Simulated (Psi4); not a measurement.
**A workflow on CH2AlN (SMILES N#[C][AlH2])**

Aim: a series of 15 runs (PBE0-D4/def2-SVP, UPBE0-D4/def2-SVP) of CH2AlN and its partners. 

The calculation is run with Psi4 1.11.

### Step 1. Starting point

CH2AlN has 5 atoms, charge 0, and is taken as a singlet. As SMILES, `N#[C][AlH2]`. Geometry: relaxed at PBE0-D4/def2-TZVP.

Bond lengths: N1–C2 1.154 Å, C2–Al3 1.938 Å, Al3–H4 1.573 Å, Al3–H5 1.572 Å. Angles: N1–C2–Al3 180.0°, C2–Al3–H4 117.0°, C2–Al3–H5 117.0°, H4–Al3–H5 126.1°.

### Step 2. A single-point energy at PBE0-D4/def2-SVP (density fitting) (run 1)

Input file input.inp:

```
memory 1600 MB

molecule {
  0 1
  N      1.382300    -1.346000     1.394200
  C      0.714200    -0.698000     0.711800
  Al    -0.407200     0.390000    -0.434600
  H     -1.629700    -0.322900    -1.120200
  H     -0.009700     1.903200    -0.592600
  units angstrom
  symmetry c1
}

set basis def2-SVP

e_tot, wfn = energy('pbe0-d4', return_wfn=True)
```

Run with:

```sh
$ psi4 -n 1 input.inp input.out
```

input.out, cut to the lines that bear on the results:

```text
[...]
  Running in c1 symmetry.
[...]
  Nuclear repulsion =   69.014155576228063
[...]
  Multiplicity = 1
[...]
  Nalpha       = 14
  Nbeta        = 14
[...]
    Number of basis functions: 56
[...]
   @DF-RKS iter   1:  -335.98569695653828   -6.77269e-01   7.27375e-03 ADIIS/DIIS
[...]
   @DF-RKS iter   8:  -336.08445354786357   -3.00906e-09   1.60549e-07 DIIS
[...]
    Orbital Energies [Eh]
    ---------------------
    Doubly Occupied:
       1A    -56.189400     2A    -14.399068     3A    -10.248535
       4A     -4.224083     5A     -2.761849     6A     -2.754151
       7A     -2.752082     8A     -0.920641     9A     -0.526116
      10A     -0.410136    11A     -0.371046    12A     -0.366088
      13A     -0.362403    14A     -0.337159
[...]
  @DF-RKS Final Energy:  -336.08445354786357
   => Energetics <=
    Nuclear Repulsion Energy =             69.0141555762280632
    One-Electron Energy =                -600.0394757976607707
    Two-Electron Energy =                 218.7085936807548876
    DFT Exchange-Correlation Energy =     -23.7656357698568392
    Empirical Dispersion Energy =          -0.0020912373289772
    VV10 Nonlocal Energy =                  0.0000000000000000
    Total Energy =                       -336.0844535478635748
[...]
 Multipole Moments:
 ------------------------------------------------------------------------------------
     Multipole            Electronic (a.u.)      Nuclear  (a.u.)        Total (a.u.)
 ------------------------------------------------------------------------------------
 L = 1.  Multiply by 2.5417464519 to convert [e a0] to [Debye]
 Dipole X            :          0.7019731           -1.4258200           -0.7238469
 Dipole Y            :         -0.6808795            1.3831863            0.7023068
 Dipole Z            :          0.7180701           -1.4576532           -0.7395831
 Magnitude           :                                                    1.2506687
[...]
```

Run time: 18 s. Hardware: 1 thread of Intel Xeon at 2.50GHz (Skylake/Cascade Lake), shared host; peak memory 0.36 GiB.

### Step 3. The distorted shape: a single-point energy at PBE0-D4/def2-SVP (density fitting) (run 2)

Input file input.in:

```
memory 1600 mb

molecule {
  0 1
  N      1.198901    -1.452949     1.291346
  C      0.530801    -0.804949     0.608946
  Al    -0.590599     0.283051    -0.537454
  H     -1.629700    -0.322900    -1.120200
  H     -0.193099     1.796251    -0.695454
  symmetry c1
}

set {
  basis def2-SVP
}

E, wfn = energy('pbe0-d4', return_wfn=True)
```

Run with:

```sh
$ psi4 -i input.in -o input.out -n 1
```

input.out, cut to the lines that bear on the results:

```text
[...]
  Running in c1 symmetry.
[...]
  Nuclear repulsion =   69.912781282554178
[...]
  Multiplicity = 1
[...]
  Nalpha       = 14
  Nbeta        = 14
[...]
    Number of basis functions: 56
[...]
   @DF-RKS iter   1:  -335.96374054337423   -6.21878e-01   7.30802e-03 ADIIS/DIIS
[...]
   @DF-RKS iter   8:  -336.06350239331624   -3.68692e-09   1.72067e-07 DIIS
[...]
    Orbital Energies [Eh]
    ---------------------
    Doubly Occupied:
       1A    -56.169891     2A    -14.396066     3A    -10.245097
       4A     -4.212636     5A     -2.749550     6A     -2.742452
       7A     -2.740717     8A     -0.917804     9A     -0.527278
      10A     -0.420582    11A     -0.371230    12A     -0.363393
      13A     -0.361568    14A     -0.339980
[...]
  @DF-RKS Final Energy:  -336.06350239331624
   => Energetics <=
    Nuclear Repulsion Energy =             69.9127812825541781
    One-Electron Energy =                -601.8941186670258503
    Two-Electron Energy =                 219.7285036038500152
    DFT Exchange-Correlation Energy =     -23.8085514909944465
    Empirical Dispersion Energy =          -0.0021171217001743
    VV10 Nonlocal Energy =                  0.0000000000000000
    Total Energy =                       -336.0635023933162415
[...]
 Multipole Moments:
 ------------------------------------------------------------------------------------
     Multipole            Electronic (a.u.)      Nuclear  (a.u.)        Total (a.u.)
 ------------------------------------------------------------------------------------
 L = 1.  Multiply by 2.5417464519 to convert [e a0] to [Debye]
 Dipole X            :          0.4305491           -1.2570635           -0.8265144
 Dipole Y            :         -0.8322986            1.4815966            0.6492979
 Dipole Z            :          0.5638214           -1.3630110           -0.7991896
 Magnitude           :                                                    1.3203855
[...]
```

Wall time 16 s (1 thread of Intel Xeon at 2.50GHz (Skylake/Cascade Lake), shared host); peak memory 0.36 GiB.

Runs 3 to 5 aren't shown in full; the table further down has their settings and results.

### Step 4. The distorted shape: the energy at PBE0-D4/def2-SVP (density fitting) (run 6)

Input file ch2aln.in:

```
memory 1.6 GB

molecule mol {
  0 1
  N      1.993580    -0.989532     1.737017
  C      1.325480    -0.341532     1.054617
  Al     0.204080     0.746468    -0.091783
  H     -1.629700    -0.322900    -1.120200
  H      0.601580     2.259668    -0.249783
  symmetry c1
}

set globals {
  basis def2-SVP
  reference rks
}

result, w = energy("pbe0-d4", return_wfn=True)
```

Run with:

```sh
$ psi4 ch2aln.in ch2aln.out -n 1
```

ch2aln.out, cut to the lines that bear on the results:

```text
[...]
  Running in c1 symmetry.
[...]
  Nuclear repulsion =   67.204726160102709
[...]
  Multiplicity = 1
[...]
  Nalpha       = 14
  Nbeta        = 14
[...]
    Number of basis functions: 56
[...]
   @DF-RKS iter   1:  -335.91199713183516   -6.92892e-01   7.46514e-03 DIIS/ADIIS
[...]
   @DF-RKS iter   8:  -336.01837428903724   -7.80271e-08   5.56348e-07 DIIS
[...]
    Orbital Energies [Eh]
    ---------------------
    Doubly Occupied:
       1A    -56.234808     2A    -14.410823     3A    -10.261349
       4A     -4.262449     5A     -2.799759     6A     -2.792780
       7A     -2.791096     8A     -0.931732     9A     -0.536042
      10A     -0.411115    11A     -0.378591    12A     -0.376620
      13A     -0.369476    14A     -0.292608
[...]
  @DF-RKS Final Energy:  -336.01837428903724
   => Energetics <=
    Nuclear Repulsion Energy =             67.2047261601027088
    One-Electron Energy =                -595.8961301370748060
    Two-Electron Energy =                 216.3527194384997472
    DFT Exchange-Correlation Energy =     -23.6770793917788005
    Empirical Dispersion Energy =          -0.0026103587860369
    VV10 Nonlocal Energy =                  0.0000000000000000
    Total Energy =                       -336.0183742890371832
[...]
 Multipole Moments:
 ------------------------------------------------------------------------------------
     Multipole            Electronic (a.u.)      Nuclear  (a.u.)        Total (a.u.)
 ------------------------------------------------------------------------------------
 L = 1.  Multiply by 2.5417464519 to convert [e a0] to [Debye]
 Dipole X            :          1.6740337           -1.9882956           -0.3142619
 Dipole Y            :         -0.1445790            1.0551786            0.9105996
 Dipole Z            :          1.2722567           -1.7730998           -0.5008431
 Magnitude           :                                                    1.0857237
[...]
```

Run time: 21 s. Hardware: 1 thread of Intel Xeon at 2.50GHz (Skylake/Cascade Lake), shared host; peak memory 0.35 GiB.

Runs 7 to 14 aren't shown in full; the table further down has their settings and results.

(Part 1 of 2 ends here.)
